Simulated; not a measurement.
# AcSi (CrB type): from the first guess to the electronic structure

Aim: bring AcSi (CrB type) to zero pressure, then compute its bands, density of states and charges. The start comes from a prototype table, not from a measured structure.

Computed with an electronic-structure code (DFT PBEsol, scalar-relativistic, plane waves, PAW, unless a step's input says otherwise).

3 further runs of the same task are left out: 3 that didn't finish.

## 1. The structure to begin with

Symmetry: Cmcm, No. 63, orthorhombic system. Conventional cell: a = 4.732 Å, b = 12.506 Å, c = 4.663 Å, α = 90.00°, β = 90.00°, γ = 90.00°. Ac (site symmetry m2m) is surrounded by 7 Si at 3.47 to 3.64 Å. Si (site symmetry m2m) is surrounded by 2 Si at 2.83 Å and 7 Ac at 3.47 to 3.64 Å.

As a file:

```
Ac Si
1.0
     2.36620   -6.25276    0.00000
     2.36620    6.25276    0.00000
     0.00000    0.00000    4.66311
Ac Si
2 2
Cartesian
  2.3662 -4.4363 1.1658
  2.3662 4.4363 3.4973
  2.3662 -0.8004 1.1658
  2.3662 0.8004 3.4973
```

## 2. The first run (PBEsol, 4×4×4 mesh)

File input.yaml:

```yaml
crystal:
  lattice:
    - [2.3661972071, -6.2527607344, 0.0]
    - [2.3661972071, 6.2527607344, 0.0]
    - [0.0, 0.0, 4.6631135073]
  atoms:
    - { symbol: Ac, position: [0.85475, 0.14525, 0.25] }
    - { symbol: Ac, position: [0.14525, 0.85475, 0.75] }
    - { symbol: Si, position: [0.564, 0.436, 0.25] }
    - { symbol: Si, position: [0.436, 0.564, 0.75] }
basis:
  ecutwfc: 600
  ecutrho_ratio: 5
kpoints:
  mp_grid: { grid: [4, 4, 4] }
hamiltonian:
  xc: pbesol
scf:
  occupations: { method: gaussian, width: 0.05 }
output:
  forces: true
  stress: true
  eigenvalues: true
```

Command:

```console
$ dft run input.yaml --threads 4 --pin off --max-ram 4096MiB --backend cpu --events-out ev --progress --plain --runs-dir out
```

Standard output, shortened:

```text
Warning: RAYON_NUM_THREADS=4 ignored (pool sized by the plan → 4); use --threads N
[...]
Pseudopotentials: kind: paw
Pseudopotential: Ac, paw, valence charge 21, recommended cutoff 590 eV (normal), Ac.paw
Pseudopotential: Si, paw, valence charge 4, recommended cutoff 420 eV (normal), Si.paw
Functional definition: PBEsol
[...]
Crystal: 4 atoms, lattice volume = 137.984 Å³
Basis set: ecut = 600 eV, 4599 PW (Γ), exchange–correlation on 120×120×90 points (8 copies of the dense FFT grid, shifted against one another)
Bands: 30, of which v1, the nominal top of the filled ones, is band 25 counted from 1 (24 counted from 0)
Symmetry: 8 space group operations
Space group: Cmcm (ITA 63), of the structure as read, at distance tolerance 5.2e-5 Å
[...]
SCF converged after 7 iterations
Free energy (F): -32961.206349 eV
[...]
E sigma→0 (E₀):  -32961.204069 eV
Entropy (-TS):   -0.004561 eV (-1.140 meV/atom)
Fermi energy:    9.753723 eV
[...]
--- Forces (eV/Å), atoms counted from 1 ---
  atom   1  Ac     0.00000000    -0.71009494     0.00000000
  atom   2  Ac     0.00000000     0.71009494     0.00000000
  atom   3  Si     0.00000000     0.14928882     0.00000000
  atom   4  Si     0.00000000    -0.14928882     0.00000000
[...]
--- Stress (GPa, compression-positive) ---
       -6.900660       0.000000       0.000000
        0.000000      -9.242882       0.000000
        0.000000       0.000000     -11.473641
  P = ⅓ Tr σ = -9.2057 GPa (-92.057 kbar)
--- Band table (eV; the first three rows and the last of 21) ---
[...]
```

It took 2.5 s on 4 threads of Arm Neoverse V2, shared host; peak memory 0.81 GiB.

Result: volume 34.496 Å³/atom, pressure -9.21 GPa, metallic.

## 3. Shape and atoms relaxed at this volume (PBEsol, 4×4×4 mesh)

input.yaml: that of step 2 with these lines changed.

```diff
@@ -23 +23,5 @@
   eigenvalues: true
+relax:
+  f_tol: 0.04
+  max_steps: 40
+  cell: { stress_tol: 0.4, fix: [volume] }
```

Command:

```console
$ dft run input.yaml --threads 4 --pin off --max-ram 4096MiB --backend cpu --events-out ev --progress --plain --runs-dir out
```

Standard output:

```text
Warning: RAYON_NUM_THREADS=4 ignored (pool sized by the plan → 4); use --threads N
Engine: dft, aarch64-unknown-linux-gnu
[... 4 set-up lines as earlier in the session ...]
  exchange = pbesol_x
  correlation = pbesol_c
Crystal: 4 atoms, lattice volume = 137.984 Å³
Basis set: ecut = 600 eV, 4599 PW (Γ), exchange–correlation on 120×120×90 points (8 copies of the dense FFT grid, shifted against one another)
Bands: 30, of which v1, the nominal top of the filled ones, is band 25 counted from 1 (24 counted from 0)
[... 2 set-up lines as earlier in the session ...]
k-points: 21 of 64
Non-local potential: Ac, projectors of the file, l = 0: 3, l = 1: 3, l = 2: 3, l = 3: 3
Non-local potential: Si, projectors of the file, l = 0: 2, l = 1: 2, l = 2: 2
PAW form: soft (Blöchl's): semilocal exchange-correlation on the pseudo side does not see the compensation charge
PAW frozen core: Ac, regenerated for the run's functional, and the local potential with it (the file was generated under x = pbe(κ = 0.804, μ = 0.2195149727645171), c = pbe(β = 0.06672455060314922))
PAW frozen core: Si, regenerated for the run's functional, and the local potential with it (the file was generated under x = pbe(κ = 0.804, μ = 0.2195149727645171), c = pbe(β = 0.06672455060314922))
PAW one-centre angular grid: Ac, 590 points (default); XC on 64 Gauss nodes
PAW one-centre angular grid: Si, 110 points (default); XC on 64 Gauss nodes
Initial density: superposition of atomic densities (chi_scale 0.1, normalization cell, long waves kept (reshape's long-wave potential 0.01 eV rms))
Initial wavefunctions: pseudopotential atomic-orbital guess
Functional: x = pbesol(κ = 0.804, μ = 0.12345679012345678), c = pbesol(β = 0.046)
SCF iter   1: F=—  HF=-32961.271991 eV  |F-HF|=—  |Δ(HF+E_count)|=         —  Δρ=1.55e-2  dr2=3.24e-1  ethr=3.10e-3  ⟨swp⟩=9.9  Hψ=3230  notcnv=0
preconditioner: auto → Kerker (q_TF=auto, 2.304 Å⁻¹)  [metal: Δε(μ)=0.033 eV  Ē_g=10.169 eV  σ=0.050 eV  W_gap=0.33  n_scr=26 (ndim 8)  ℏωp=16.1 eV  f_vac=0.000  D(μ)=4.10/eV (n_scr^D=26)]
SCF iter   2: F=—  HF=-32961.234777 eV  |F-HF|=—  |Δ(HF+E_count)|=   3.72e-2  Δρ=9.76e-3  dr2=1.44e-1  ethr=6.49e-4  ⟨swp⟩=1.9  Hψ=842  notcnv=0  defer=3
SCF iter   3: F=—  HF=-32961.207176 eV  |F-HF|=—  |Δ(HF+E_count)|=   2.76e-2  Δρ=1.16e-3  dr2=5.09e-3  ethr=2.87e-4  ⟨swp⟩=2.5  Hψ=892  notcnv=0  defer=10
SCF iter   4: F=—  HF=-32961.206446 eV  |F-HF|=—  |Δ(HF+E_count)|=   7.30e-4  Δρ=2.96e-4  dr2=2.36e-4  ethr=1.02e-5  ⟨swp⟩=2.0  Hψ=724  notcnv=0  defer=10
SCF iter   5: F=—  HF=-32961.206437 eV  |F-HF|=—  |Δ(HF+E_count)|=   8.37e-6  Δρ=7.44e-5  dr2=8.61e-6  ethr=4.72e-7  ⟨swp⟩=2.1  Hψ=874  notcnv=0  defer=10
SCF iter   6: F=—  HF=-32961.206349 eV  |F-HF|=—  |Δ(HF+E_count)|=   8.78e-5  Δρ=2.51e-5  dr2=1.33e-6  ethr=1.72e-8  ⟨swp⟩=2.2  Hψ=1025  notcnv=0  defer=10
SCF iter   7: F=-32961.206349 eV  HF=-32961.206349 eV  |F-HF|=3.55e-8  |Δ(HF+E_count)|=   1.07e-7  Δρ=6.49e-6  dr2=9.32e-8  ethr=2.00e-10  ⟨swp⟩=8.5  Hψ=3794  notcnv=0
SCF 1 converged in 7 iterations: F = -32961.206349 eV  dr2 = 9.32e-8
relax step   1: F+E_penalty+E_count = -32961.20634935 eV  Δ(F+E_penalty+E_count) = +0.000e0 eV  max|allowed force component| = 7.101e-1 eV/Å  Δτ_max = 0.0000 Å  P = -9.206 GPa  Ω = 137.984 Å³  fix = [volume]  reactions: volume -9.206 GPa  (7 SCF iters, dr2 threshold 1.00e-7 eV, accepted)
[... from here on, the SCF cycles and remarks between the steps are left out ...]
relax step   2: F+E_penalty+E_count = -32961.35604941 eV  Δ(F+E_penalty+E_count) = -1.497e-1 eV  max|allowed force component| = 3.770e-1 eV/Å  Δτ_max = 0.1915 Å  P = -8.548 GPa  Ω = 137.984 Å³  energy of the carried Pulay correction = +1.398e-16 eV  fix = [volume]  reactions: volume -8.548 GPa  (7 SCF iters, dr2 threshold 4.00e-7 eV, accepted)
relax step   3: F+E_penalty+E_count = -32961.43004987 eV  Δ(F+E_penalty+E_count) = -7.400e-2 eV  max|allowed force component| = 2.130e-1 eV/Å  Δτ_max = 0.0659 Å  P = -8.592 GPa  Ω = 137.984 Å³  energy of the carried Pulay correction = +1.064e-16 eV  fix = [volume]  reactions: volume -8.592 GPa  (5 SCF iters, dr2 threshold 4.00e-7 eV, accepted)
relax step   4: F+E_penalty+E_count = -32961.48719260 eV  Δ(F+E_penalty+E_count) = -5.714e-2 eV  max|allowed force component| = 2.281e-1 eV/Å  Δτ_max = 0.1389 Å  P = -6.907 GPa  Ω = 137.984 Å³  energy of the carried Pulay correction = -2.254e-18 eV  fix = [volume]  reactions: volume -6.907 GPa  (7 SCF iters, dr2 threshold 4.00e-7 eV, accepted)
relax step   5: F+E_penalty+E_count = -32961.53654766 eV  Δ(F+E_penalty+E_count) = -4.936e-2 eV  max|allowed force component| = 1.342e-1 eV/Å  Δτ_max = 0.0445 Å  P = -5.847 GPa  Ω = 137.984 Å³  energy of the carried Pulay correction = -4.508e-19 eV  fix = [volume]  reactions: volume -5.847 GPa  (6 SCF iters, dr2 threshold 4.00e-7 eV, accepted)
relax step   6: F+E_penalty+E_count = -32961.56219057 eV  Δ(F+E_penalty+E_count) = -2.564e-2 eV  max|allowed force component| = 1.586e-1 eV/Å  Δτ_max = 0.0544 Å  P = -4.357 GPa  Ω = 137.984 Å³  energy of the carried Pulay correction = -1.352e-18 eV  fix = [volume]  reactions: volume -4.357 GPa  (6 SCF iters, dr2 threshold 4.00e-7 eV, accepted)
relax step   7: F+E_penalty+E_count = -32961.57888418 eV  Δ(F+E_penalty+E_count) = -1.669e-2 eV  max|allowed force component| = 2.569e-1 eV/Å  Δτ_max = 0.0651 Å  P = -2.816 GPa  Ω = 137.984 Å³  energy of the carried Pulay correction = -1.352e-18 eV  fix = [volume]  reactions: volume -2.816 GPa  (7 SCF iters, dr2 threshold 4.00e-7 eV, accepted)
relax step   8: F+E_penalty+E_count = -32961.56461633 eV  Δ(F+E_penalty+E_count) = +1.427e-2 eV  max|allowed force component| = 4.405e-1 eV/Å  Δτ_max = 0.0576 Å  P = -2.518 GPa  Ω = 137.984 Å³  energy of the carried Pulay correction = -4.508e-19 eV  fix = [volume]  (8 SCF iters, dr2 threshold 4.00e-7 eV, rejected (line search))
relax step   9: F+E_penalty+E_count = -32961.57565347 eV  Δ(F+E_penalty+E_count) = +3.231e-3 eV  max|allowed force component| = 1.939e-1 eV/Å  Δτ_max = 0.0790 Å  P = -4.187 GPa  Ω = 137.984 Å³  energy of the carried Pulay correction = -4.508e-19 eV  fix = [volume]  (10 SCF iters, rejected (line search))
relax step  10: F+E_penalty+E_count = -32961.59615715 eV  Δ(F+E_penalty+E_count) = -1.727e-2 eV  max|allowed force component| = 1.450e-2 eV/Å  Δτ_max = 0.0366 Å  P = -3.381 GPa  Ω = 137.984 Å³  energy of the carried Pulay correction = -4.508e-19 eV  fix = [volume]  reactions: volume -3.381 GPa  (8 SCF iters, accepted)
relax step  11: F+E_penalty+E_count = -32961.59401267 eV  Δ(F+E_penalty+E_count) = +2.144e-3 eV  max|allowed force component| = 5.464e-2 eV/Å  Δτ_max = 0.0098 Å  P = -2.981 GPa  Ω = 137.984 Å³  energy of the carried Pulay correction = +9.016e-19 eV  fix = [volume]  (7 SCF iters, rejected (line search))
relax step  12: F+E_penalty+E_count = -32961.59831960 eV  Δ(F+E_penalty+E_count) = -2.162e-3 eV  max|allowed force component| = 4.620e-3 eV/Å  Δτ_max = 0.0084 Å  P = -3.095 GPa  Ω = 137.984 Å³  energy of the carried Pulay correction = -4.508e-19 eV  fix = [volume]  reactions: volume -3.095 GPa  (6 SCF iters, accepted)
relax step  13: F+E_penalty+E_count = -32961.60319393 eV  Δ(F+E_penalty+E_count) = -4.874e-3 eV  max|allowed force component| = 4.409e-3 eV/Å  Δτ_max = 0.0000 Å  P = -3.016 GPa  Ω = 137.984 Å³  fix = [volume]  reactions: volume -3.016 GPa  stress off target by 1.45e-1 GPa on what of the cell is left free  SCF on the basis re-selected at this cell (its energy is not comparable with the rows above)  (9 SCF iters)
basis re-selected at this cell: Δ(F+E_penalty+E_count) = -4.874e-3 eV, ΔP = +0.079 GPa vs the last step (what re-selecting the basis moved, of the pressure what is left beyond the Pulay correction that the steps carried, after the strain that the cell walked since its last selection, with what the two solves' SCF thresholds leave and, on support functions, any second-order correction that the steps lacked; it is no measure of the basis error at this ecutwfc). The dense FFT grid was sized anew with the basis: this SCF ran on 72×72×40 points, the steps before it on 60×60×45, so part of this shift can come from that change (see relax.cell in the input reference). This SCF's stress stands 1.45e-1 GPa from its target on what of the cell is left free (relax.cell.stress_tol is 4.00e-1 GPa) and its largest allowed force component is 4.41e-3 eV/Å (relax.f_tol is 4.00e-2 eV/Å): within both
SCF converged after 9 iterations
Free energy (F): -32961.603194 eV
Harris-Foulkes:  -32961.603194 eV  (|F-HF|=3.35e-10)
Internal energy: -32961.599375 eV  (E = F + TS)
E sigma→0 (E₀):  -32961.601284 eV
Entropy (-TS):   -0.003819 eV (-0.955 meV/atom)
Fermi energy:    9.739125 eV
--- Per-component energies (eV) ---
  E_band       = -1373.516331
  E_kinetic    = 869.797743
  E_local      = -7772.432834  (includes V_loc(G=0)·N_el)
  E_nonlocal   = 1318.998883
  E_hartree    = 2814.045449
  E_xc         = -1335.096128
  E_vxc        = -538.884573  (∫ρ·V_xc dr)
  E_paw        = -23955.495225  (= ΣΔE_a)
  E_vpaw       = -879.087890  (= ΣTr[D̂ρ^β])
  E_aug_tail   = 0.001306  (compensation charges beyond the density's cutoff)
  E_ewald      = -4901.957308
  E_core_change = 0.538739  (= ΣΔE_core)
  E_smearing   = -0.003819  (= −TS)
  E_closure    = 0.000000  (closes the sum)
  Σ components = -32961.603194   (vs F -32961.603194, Δ=0.00e0)
--- Forces (eV/Å), atoms counted from 1 ---
  atom   1  Ac     0.00000000     0.00440888     0.00000000
  atom   2  Ac     0.00000000    -0.00440888     0.00000000
  atom   3  Si     0.00000000    -0.00000711     0.00000000
  atom   4  Si     0.00000000     0.00000711     0.00000000
  max |Σ_I F_I| component: 0.00e0 eV/Å
--- Stress (GPa, compression-positive) ---
       -3.119712       0.000000       0.000000
        0.000000      -2.870995       0.000000
        0.000000       0.000000      -3.057457
  P = ⅓ Tr σ = -3.0161 GPa (-30.161 kbar)
--- Band table (eV; the first three rows and the last of 21) ---
  k-point 0: bands = ["-64.8027", "-64.8026", "-64.8021", "-64.8021", "-64.7980", "-64.7980", "-64.7925", "-64.7925", "-64.7896", "-64.7896", "-25.6527", "-25.6321", "-5.7726", "-5.3192", "-5.2548", "-5.1921", "-5.1615", "-5.0525", "0.2154", "4.2420", "7.2892", "7.4303", "7.7883", "8.3726", "9.3422", "9.9710", "11.2802", "11.5380", "12.2988", "12.3502"]
[... 3 lines left out ...]
--- Relaxed structure (12 steps of the walk, 9 accepted, 1 SCFs on fresh bases) ---
  F+E_penalty+E_count = -32961.60319393 eV   max|allowed force component| = 4.409e-3 eV/Å   (the final SCF, on the basis selected at the relaxed cell)
  cell:  # Å, volume = 137.9840 Å³
    - [2.196480711222045, -7.621016746660567, 0.0]
    - [2.196480711222045, 7.621016746660567, 0.0]
    - [0.0, 0.0, 4.121529617992976]
  atoms:
    - { symbol: Ac, position: [0.8808653134277531, 0.11913468657224685, 0.25] }
    - { symbol: Ac, position: [0.11913468657224685, 0.8808653134277531, 0.75] }
    - { symbol: Si, position: [0.5439269254313356, 0.4560730745686644, 0.25] }
    - { symbol: Si, position: [0.4560730745686644, 0.5439269254313356, 0.75] }
```

Run time: 38 s. Hardware: 4 threads of Arm Neoverse V2, shared host; peak memory 0.88 GiB.

Relaxation path:

| step | energy from step 1 (meV/atom) | largest force component (eV/Å) | pressure (GPa) | volume (Å³/atom) |
| --- | --- | --- | --- | --- |
| 1 | 0.0 | 0.710 | -9.21 | 34.496 |
| 2 | -37.4 | 0.377 | -8.55 | 34.496 |
| 3 | -55.9 | 0.213 | -8.59 | 34.496 |
| 4 | -70.2 | 0.228 | -6.91 | 34.496 |
| 5 | -82.5 | 0.134 | -5.85 | 34.496 |
| 6 | -89.0 | 0.159 | -4.36 | 34.496 |
| 7 | -93.1 | 0.257 | -2.82 | 34.496 |
| 8 | -89.6 | 0.440 | -2.52 | 34.496 |
| 9 | -92.3 | 0.194 | -4.19 | 34.496 |
| 10 | -97.5 | 0.014 | -3.38 | 34.496 |
| 11 | -96.9 | 0.055 | -2.98 | 34.496 |
| 12 | -98.0 | 0.005 | -3.10 | 34.496 |
| 13 | -99.2 | 0.004 | -3.02 | 34.496 |

Step 1 is the start. Steps 8, 9, 11 were tried and not accepted. Step 13 repeats the geometry before it on a plane-wave basis chosen anew for the final cell, which shifts the energy by -1.2 meV/atom.

In short: volume 34.496 Å³/atom, pressure -3.02 GPa, a metal on this mesh.

[end of part 1 of 4]
